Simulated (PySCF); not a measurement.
# A gas-phase reaction: H10O3Si3Ti + H2Si → H12O3Si4Ti, part 2 of 2

PySCF 2.14.0. Atoms count from 0, parts from 1.

### 4 Energies of the species: OLYP/3-21G

The job: settings as JSON, then the geometry in Å.

```
{"job": {"kind": "react", "xc": "OLYP", "basis": "3-21G", "scf": {"conv": 1e-15, "max_cycle": 97}}, "charge": 0, "multiplicity": 1}
-1 H10O3Si3Ti charge 0 multiplicity 1
Si     1.297420     1.810730    -0.343270
O     -0.214470     1.331350    -0.074370
Ti    -1.319970     0.016970     0.158500
O     -1.108930    -1.141370    -1.133820
Si    -0.480810    -1.230380    -2.609210
O     -0.909570    -0.842070     1.624830
Si     0.103680    -0.698110     2.862400
H      1.568070     2.933110     0.575090
H      1.388930     2.254130    -1.748860
H      2.218720     0.682050    -0.080480
H     -2.786360     0.674360     0.203520
H     -0.992360    -2.478640    -3.198410
H     -0.923720    -0.054120    -3.397520
H      0.994380    -1.265150    -2.506530
H     -0.516840    -1.403590     3.995970
H      0.293370     0.740220     3.178870
H      1.388450    -1.329480     2.493300

-1 H2Si charge 0 multiplicity 1
Si    -0.184630    -0.030000     0.628590
H      0.578770     0.997380    -0.124500
H     -0.394140    -0.967380    -0.504080

+1 H12O3Si4Ti charge 0 multiplicity 1
Si     0.641220     1.163820    -2.321140
O      0.155150     0.890060    -0.814650
Ti    -0.057570    -0.327250     0.405540
Si    -1.239890     1.105850     2.059750
O      1.341760    -0.819760     1.322690
Si     2.880500    -0.364050     1.302540
O     -1.246700    -1.569530     0.118590
Si    -2.292340    -1.848200    -1.066570
H      1.648370     0.139420    -2.691250
H     -0.530450     1.079020    -3.214950
H      1.231720     2.511790    -2.349560
H     -2.533240     1.749150     1.627270
H     -1.682080     0.492970     3.357370
H     -0.511660     2.317540     2.583990
H      3.530350    -0.922270     0.093820
H      2.954230     1.117090     1.287190
H      3.496970    -0.909060     2.518890
H     -3.155860    -2.946580    -0.614250
H     -3.083980    -0.621000    -1.319360
H     -1.546510    -2.239020    -2.285930
```

With the program's defaults for keys left out, this is: OLYP/3-21G reaction energy of separated species, gas phase.

The program printed:

```text
species 1 (H10O3Si3Ti)
final grid: 136376 points
cycle   1  E = -1939.4629971477  dE = -4.334e-01  |g| = 1.454e+00  |ddm| = 3.949e+00
cycle   2  E = -1932.6080470003  dE =  6.855e+00  |g| = 6.310e+00  |ddm| = 4.856e+00
cycle   3  E = -1939.5087289335  dE = -6.901e+00  |g| = 1.114e+00  |ddm| = 3.903e+00
cycle   4  E = -1939.6122955502  dE = -1.036e-01  |g| = 1.005e+00  |ddm| = 1.989e+00
cycle   5  E = -1939.8428019272  dE = -2.305e-01  |g| = 2.481e-01  |ddm| = 6.239e-01
cycle   6  E = -1939.8560561539  dE = -1.325e-02  |g| = 9.997e-02  |ddm| = 2.196e-01
cycle   7  E = -1939.8578010586  dE = -1.745e-03  |g| = 4.855e-02  |ddm| = 1.029e-01
cycle   8  E = -1939.8583318033  dE = -5.307e-04  |g| = 8.213e-03  |ddm| = 4.484e-02
cycle   9  E = -1939.8583515767  dE = -1.977e-05  |g| = 9.716e-04  |ddm| = 6.977e-03
cycle  10  E = -1939.8583517875  dE = -2.108e-07  |g| = 6.699e-04  |ddm| = 1.439e-03
cycle  11  E = -1939.8583518784  dE = -9.092e-08  |g| = 1.834e-04  |ddm| = 5.580e-04
cycle  12  E = -1939.8583518872  dE = -8.779e-09  |g| = 3.391e-05  |ddm| = 1.745e-04
cycle  13  E = -1939.8583518876  dE = -4.206e-10  |g| = 6.857e-06  |ddm| = 4.700e-05
cycle  14  E = -1939.8583518876  dE = -2.819e-11  |g| = 7.299e-07  |ddm| = 6.564e-06
cycle  15  E = -1939.8583518876  dE =  3.638e-12  |g| = 1.592e-07  |ddm| = 1.395e-06
cycle  16  E = -1939.8583518876  dE =  1.137e-11  |g| = 3.155e-07  |ddm| = 3.940e-07
cycle  17  E = -1939.8583518876  dE = -5.457e-12  |g| = 4.937e-08  |ddm| = 2.667e-07
cycle  18  E = -1939.8583518876  dE = -7.731e-12  |g| = 1.184e-08  |ddm| = 4.894e-08
cycle  19  E = -1939.8583518876  dE =  4.547e-12  |g| = 1.198e-08  |ddm| = 1.410e-08
cycle  20  E = -1939.8583518876  dE = -6.821e-12  |g| = 1.201e-08  |ddm| = 1.468e-08
cycle  21  E = -1939.8583518876  dE = -7.731e-12  |g| = 6.973e-09  |ddm| = 7.081e-09
cycle  22  E = -1939.8583518876  dE =  2.183e-11  |g| = 8.220e-09  |ddm| = 9.195e-09
cycle  23  E = -1939.8583518876  dE = -1.182e-11  |g| = 3.355e-09  |ddm| = 5.769e-09
cycle  24  E = -1939.8583518876  dE = -9.095e-13  |g| = 7.310e-09  |ddm| = 5.945e-09
cycle  25  E = -1939.8583518876  dE =  9.095e-12  |g| = 1.114e-08  |ddm| = 7.713e-09
cycle  26  E = -1939.8583518876  dE = -1.819e-12  |g| = 7.916e-09  |ddm| = 1.441e-08
cycle  27  E = -1939.8583518876  dE = -1.592e-11  |g| = 5.179e-09  |ddm| = 4.347e-09
cycle  28  E = -1939.8583518876  dE =  1.819e-11  |g| = 6.056e-09  |ddm| = 3.760e-09
cycle  29  E = -1939.8583518876  dE = -1.000e-11  |g| = 5.372e-09  |ddm| = 3.963e-09
cycle  30  E = -1939.8583518876  dE =  5.002e-12  |g| = 4.855e-09  |ddm| = 1.611e-09
cycle  31  E = -1939.8583518876  dE =  1.000e-11  |g| = 2.519e-09  |ddm| = 4.119e-09
cycle  32  E = -1939.8583518876  dE = -1.637e-11  |g| = 1.944e-09  |ddm| = 1.161e-09
cycle  33  E = -1939.8583518876  dE =  3.183e-12  |g| = 3.757e-09  |ddm| = 1.801e-09
cycle  34  E = -1939.8583518876  dE =  4.093e-12  |g| = 5.353e-09  |ddm| = 2.803e-09
cycle  35  E = -1939.8583518876  dE =  1.637e-11  |g| = 3.288e-09  |ddm| = 3.102e-09
cycle  36  E = -1939.8583518876  dE = -1.864e-11  |g| = 1.428e-09  |ddm| = 2.019e-09
cycle  37  E = -1939.8583518876  dE = -3.638e-12  |g| = 2.724e-09  |ddm| = 1.965e-09
cycle  38  E = -1939.8583518876  dE =  9.550e-12  |g| = 3.717e-09  |ddm| = 1.465e-09
cycle  39  E = -1939.8583518876  dE =  7.731e-12  |g| = 4.169e-09  |ddm| = 9.450e-10
cycle  40  E = -1939.8583518876  dE = -1.228e-11  |g| = 1.712e-09  |ddm| = 1.812e-09
cycle  41  E = -1939.8583518876  dE =  3.638e-12  |g| = 8.797e-10  |ddm| = 9.967e-10
cycle  42  E = -1939.8583518876  dE = -1.319e-11  |g| = 1.860e-09  |ddm| = 1.216e-09
cycle  43  E = -1939.8583518876  dE =  1.000e-11  |g| = 2.826e-09  |ddm| = 1.272e-09
cycle  44  E = -1939.8583518876  dE = -3.183e-12  |g| = 3.039e-09  |ddm| = 5.493e-10
cycle  45  E = -1939.8583518876  dE =  6.366e-12  |g| = 1.942e-09  |ddm| = 8.212e-10
cycle  46  E = -1939.8583518876  dE = -5.457e-12  |g| = 6.803e-10  |ddm| = 1.280e-09
cycle  47  E = -1939.8583518876  dE = -9.095e-13  |g| = 1.778e-09  |ddm| = 1.189e-09
cycle  48  E = -1939.8583518876  dE =  6.366e-12  |g| = 2.901e-09  |ddm| = 8.821e-10
cycle  49  E = -1939.8583518876  dE =  0.000e+00  |g| = 2.235e-09  |ddm| = 5.325e-10
converged SCF energy = -1939.8583518876

species 2 (H2Si)
final grid: 22672 points
cycle   1  E = -289.0560230942  dE = -3.048e-01  |g| = 9.938e-02  |ddm| = 1.432e+00
cycle   2  E = -289.0583420001  dE = -2.319e-03  |g| = 5.550e-02  |ddm| = 1.844e-01
cycle   3  E = -289.0596688745  dE = -1.327e-03  |g| = 1.234e-02  |ddm| = 1.317e-01
cycle   4  E = -289.0597468267  dE = -7.795e-05  |g| = 4.690e-04  |ddm| = 3.130e-02
cycle   5  E = -289.0597469463  dE = -1.196e-07  |g| = 3.008e-05  |ddm| = 1.330e-03
cycle   6  E = -289.0597469466  dE = -3.733e-10  |g| = 1.037e-06  |ddm| = 6.956e-05
cycle   7  E = -289.0597469466  dE =  8.527e-13  |g| = 1.088e-06  |ddm| = 8.685e-06
cycle   8  E = -289.0597469466  dE = -1.705e-12  |g| = 2.935e-08  |ddm| = 5.143e-06
cycle   9  E = -289.0597469466  dE = -2.842e-13  |g| = 1.538e-08  |ddm| = 1.397e-07
cycle  10  E = -289.0597469466  dE = -5.684e-14  |g| = 4.131e-09  |ddm| = 3.504e-08
cycle  11  E = -289.0597469466  dE = -3.979e-13  |g| = 1.491e-09  |ddm| = 8.222e-09
cycle  12  E = -289.0597469466  dE =  3.979e-13  |g| = 7.519e-10  |ddm| = 2.300e-09
cycle  13  E = -289.0597469466  dE =  2.842e-13  |g| = 7.897e-10  |ddm| = 2.200e-09
cycle  14  E = -289.0597469466  dE = -2.274e-13  |g| = 1.064e-09  |ddm| = 2.612e-09
cycle  15  E = -289.0597469466  dE =  5.684e-14  |g| = 7.240e-10  |ddm| = 1.267e-09
cycle  16  E = -289.0597469466  dE =  1.137e-13  |g| = 2.644e-09  |ddm| = 1.233e-08
cycle  17  E = -289.0597469466  dE = -2.842e-13  |g| = 2.941e-09  |ddm| = 1.904e-08
cycle  18  E = -289.0597469466  dE = -1.137e-13  |g| = 7.459e-10  |ddm| = 7.300e-09
cycle  19  E = -289.0597469466  dE =  2.274e-13  |g| = 3.492e-10  |ddm| = 1.987e-09
cycle  20  E = -289.0597469466  dE =  2.274e-13  |g| = 3.441e-10  |ddm| = 6.950e-10
cycle  21  E = -289.0597469466  dE = -2.842e-13  |g| = 3.532e-10  |ddm| = 3.466e-10
cycle  22  E = -289.0597469466  dE =  2.274e-13  |g| = 3.213e-10  |ddm| = 5.146e-10
cycle  23  E = -289.0597469466  dE = -5.116e-13  |g| = 2.898e-10  |ddm| = 2.699e-10
cycle  24  E = -289.0597469466  dE =  2.274e-13  |g| = 2.749e-10  |ddm| = 1.284e-10
cycle  25  E = -289.0597469466  dE =  5.684e-13  |g| = 5.598e-10  |ddm| = 2.583e-09
cycle  26  E = -289.0597469466  dE =  0.000e+00  |g| = 2.290e-10  |ddm| = 1.909e-09
converged SCF energy = -289.0597469466

species 3 (H12O3Si4Ti)
final grid: 159048 points
cycle   1  E = -2228.6187370070  dE = -5.931e-01  |g| = 1.436e+00  |ddm| = 4.235e+00
cycle   2  E = -2222.6437062139  dE =  5.975e+00  |g| = 5.878e+00  |ddm| = 4.929e+00
cycle   3  E = -2228.6544015387  dE = -6.011e+00  |g| = 1.058e+00  |ddm| = 4.039e+00
cycle   4  E = -2228.6345551812  dE =  1.985e-02  |g| = 1.239e+00  |ddm| = 2.319e+00
cycle   5  E = -2228.9692937036  dE = -3.347e-01  |g| = 3.858e-01  |ddm| = 7.579e-01
cycle   6  E = -2229.0022255632  dE = -3.293e-02  |g| = 1.035e-01  |ddm| = 2.837e-01
cycle   7  E = -2229.0052104831  dE = -2.985e-03  |g| = 4.188e-02  |ddm| = 1.248e-01
cycle   8  E = -2229.0055260158  dE = -3.155e-04  |g| = 1.466e-02  |ddm| = 4.532e-02
cycle   9  E = -2229.0055807416  dE = -5.473e-05  |g| = 2.481e-03  |ddm| = 1.557e-02
cycle  10  E = -2229.0055833510  dE = -2.609e-06  |g| = 3.391e-04  |ddm| = 4.668e-03
cycle  11  E = -2229.0055833670  dE = -1.599e-08  |g| = 3.369e-04  |ddm| = 6.110e-04
cycle  12  E = -2229.0055833838  dE = -1.678e-08  |g| = 1.471e-04  |ddm| = 3.788e-04
cycle  13  E = -2229.0055833906  dE = -6.853e-09  |g| = 1.210e-05  |ddm| = 1.891e-04
cycle  14  E = -2229.0055833907  dE = -5.002e-11  |g| = 1.412e-06  |ddm| = 1.213e-05
cycle  15  E = -2229.0055833907  dE =  8.185e-12  |g| = 1.074e-06  |ddm| = 3.240e-06
cycle  16  E = -2229.0055833907  dE =  4.547e-12  |g| = 3.894e-07  |ddm| = 1.518e-06
cycle  17  E = -2229.0055833907  dE = -7.276e-12  |g| = 2.843e-08  |ddm| = 4.084e-07
cycle  18  E = -2229.0055833907  dE = -1.819e-12  |g| = 1.790e-08  |ddm| = 5.576e-08
cycle  19  E = -2229.0055833907  dE =  9.095e-13  |g| = 3.109e-09  |ddm| = 1.670e-08
cycle  20  E = -2229.0055833907  dE =  4.547e-12  |g| = 3.464e-09  |ddm| = 3.869e-09
cycle  21  E = -2229.0055833907  dE =  0.000e+00  |g| = 4.097e-09  |ddm| = 4.670e-09
converged SCF energy = -2229.0055833907

Reaction energy = -54.897 kcal/mol
```

Run time: 4.1 min. Hardware: 1 thread of Intel Xeon at 2.50GHz, shared host; peak memory 0.45 GiB.

Despite a needlessly tight threshold, the SCF converged in each of its 3 runs, the longest in 49 cycles.

Reaction energy at this level: -54.90 kcal/mol.

### 5 Reaction energy: B3LYP-D3(BJ)/cc-pVDZ

Same as in step 4 but for these lines:

```diff
@@ -1,2 +1,2 @@
-{"job": {"kind": "react", "xc": "OLYP", "basis": "3-21G", "scf": {"conv": 1e-15, "max_cycle": 97}}, "charge": 0, "multiplicity": 1}
+{"job": {"kind": "react", "xc": "B3LYP", "basis": "cc-pVDZ", "disp": "d3bj"}, "charge": 0, "multiplicity": 1}
 -1 H10O3Si3Ti charge 0 multiplicity 1
```

Method: B3LYP-D3(BJ)/cc-pVDZ reaction energy of separated species, gas phase.

The program printed:

```text
species 1 (H10O3Si3Ti)
coarse grid: 66952 points
cycle   1  E = -1949.4823911628  dE =  7.166e-01  |g| = 1.570e+00  |ddm| = 1.225e+01
cycle   2  E = -1942.5352394605  dE =  6.947e+00  |g| = 6.805e+00  |ddm| = 4.311e+01
cycle   3  E = -1949.6784579749  dE = -7.143e+00  |g| = 1.133e+00  |ddm| = 4.169e+01
cycle   4  E = -1949.8926756069  dE = -2.142e-01  |g| = 4.976e-01  |ddm| = 1.160e+01
cycle   5  E = -1949.9492154346  dE = -5.654e-02  |g| = 7.042e-02  |ddm| = 4.855e+00
cycle   6  E = -1949.9502363380  dE = -1.021e-03  |g| = 3.046e-02  |ddm| = 1.769e-01
cycle   7  E = -1949.9503391464  dE = -1.028e-04  |g| = 1.959e-02  |ddm| = 9.833e-02
cycle   8  E = -1949.9504156261  dE = -7.648e-05  |g| = 1.179e-03  |ddm| = 4.821e-02
cycle   9  E = -1949.9504160451  dE = -4.190e-07  |g| = 1.870e-04  |ddm| = 7.890e-03
final grid: 136376 points
cycle  10  E = -1949.9505015799  dE = -2.318e-07  |g| = 5.146e-04  |ddm| = 2.136e-02
cycle  11  E = -1949.9505013185  dE =  2.614e-07  |g| = 1.260e-03  |ddm| = 1.320e-02
cycle  12  E = -1949.9505016311  dE = -3.126e-07  |g| = 1.252e-04  |ddm| = 9.805e-03
cycle  13  E = -1949.9505016343  dE = -3.172e-09  |g| = 5.295e-05  |ddm| = 1.402e-03
cycle  14  E = -1949.9505016348  dE = -5.580e-10  |g| = 1.052e-05  |ddm| = 5.275e-04
converged SCF energy = -1949.9505016348

species 2 (H2Si)
coarse grid: 2864 points
cycle   1  E = -290.6203214358  dE = -1.492e-01  |g| = 1.028e-01  |ddm| = 2.717e+00
cycle   2  E = -290.6235097706  dE = -3.188e-03  |g| = 4.294e-02  |ddm| = 5.085e-01
cycle   3  E = -290.6243024206  dE = -7.926e-04  |g| = 7.083e-03  |ddm| = 1.963e-01
cycle   4  E = -290.6243266664  dE = -2.425e-05  |g| = 3.081e-04  |ddm| = 3.472e-02
cycle   5  E = -290.6243267135  dE = -4.708e-08  |g| = 2.410e-05  |ddm| = 1.311e-03
final grid: 22672 points
cycle   6  E = -290.6277389152  dE = -4.701e-07  |g| = 4.745e-04  |ddm| = 9.498e-03
cycle   7  E = -290.6277389821  dE = -6.693e-08  |g| = 2.965e-04  |ddm| = 3.620e-03
cycle   8  E = -290.6277390212  dE = -3.904e-08  |g| = 7.614e-06  |ddm| = 1.379e-03
cycle   9  E = -290.6277390212  dE = -2.700e-11  |g| = 2.190e-06  |ddm| = 3.510e-05
converged SCF energy = -290.6277390212

species 3 (H12O3Si4Ti)
coarse grid: 78304 points
cycle   1  E = -2240.1910505056  dE =  7.548e-01  |g| = 1.572e+00  |ddm| = 1.444e+01
cycle   2  E = -2233.0739289971  dE =  7.117e+00  |g| = 6.898e+00  |ddm| = 5.131e+01
cycle   3  E = -2240.3650704742  dE = -7.291e+00  |g| = 1.177e+00  |ddm| = 5.217e+01
cycle   4  E = -2240.5792128632  dE = -2.141e-01  |g| = 5.857e-01  |ddm| = 1.530e+01
cycle   5  E = -2240.6595525842  dE = -8.034e-02  |g| = 6.810e-02  |ddm| = 5.703e+00
cycle   6  E = -2240.6606565705  dE = -1.104e-03  |g| = 2.924e-02  |ddm| = 4.101e-01
cycle   7  E = -2240.6608307111  dE = -1.741e-04  |g| = 1.337e-02  |ddm| = 2.442e-01
cycle   8  E = -2240.6608667123  dE = -3.600e-05  |g| = 3.395e-03  |ddm| = 2.997e-02
cycle   9  E = -2240.6608695179  dE = -2.806e-06  |g| = 5.005e-04  |ddm| = 2.494e-02
final grid: 159048 points
cycle  10  E = -2240.6609247708  dE =  8.004e-08  |g| = 1.316e-03  |ddm| = 2.498e-02
cycle  11  E = -2240.6609215803  dE =  3.191e-06  |g| = 4.050e-03  |ddm| = 5.918e-02
cycle  12  E = -2240.6609251578  dE = -3.577e-06  |g| = 1.629e-04  |ddm| = 4.737e-02
cycle  13  E = -2240.6609251646  dE = -6.853e-09  |g| = 4.261e-05  |ddm| = 1.831e-03
cycle  14  E = -2240.6609251650  dE = -3.602e-10  |g| = 1.872e-05  |ddm| = 1.465e-04
converged SCF energy = -2240.6609251650

Reaction energy = -56.198 kcal/mol
```

Wall time 2.3 min (1 thread of Intel Xeon at 2.50GHz, shared host); peak memory 0.79 GiB.

Reaction energy at this level: -56.20 kcal/mol.

### 6 Side by side

Energies in kcal/mol, with wall time:

```csv
run,reaction,time
PBE0-D3(BJ)/def2-SVP,-62.06,1.9 min
BLYP-D3(BJ)/def2-SVP,-57.13,3.9 min
OLYP/3-21G,-54.90,4.1 min
B3LYP-D3(BJ)/cc-pVDZ,-56.20,2.3 min
```

### 7 Summary of results

The summary covers parts 1 to 2.

```
                                                quantity                      value
                  reaction energy (PBE0-D3(BJ)/def2-SVP)            -62.06 kcal/mol
                     ΔH, ΔG at 298 K (xTB thermal terms)      -59.5, -49.6 kcal/mol
range of the reaction energy over the runs of this table  -62.06 to -54.90 kcal/mol
```

The reaction is exothermic by 59.5 kcal/mol in the gas phase; dispersion gives -2.36, and xTB itself gave -41.93 for the electronic energy (xTB energies and thermal terms come from the earlier relaxation of each species, not shown). No barrier was sought. xTB and this level differ widely in the electronic energy, so what comes from xTB (the thermal terms above all) is less safe here. The reaction energy runs from -62.06 (PBE0-D3(BJ)/def2-SVP) to -54.90 kcal/mol (OLYP/3-21G). Some runs hold a dispersion term and some don't. A small split-valence basis is among them. Tight-binding geometries are rough for metal atoms; that holds for every run here that uses one unrelaxed.
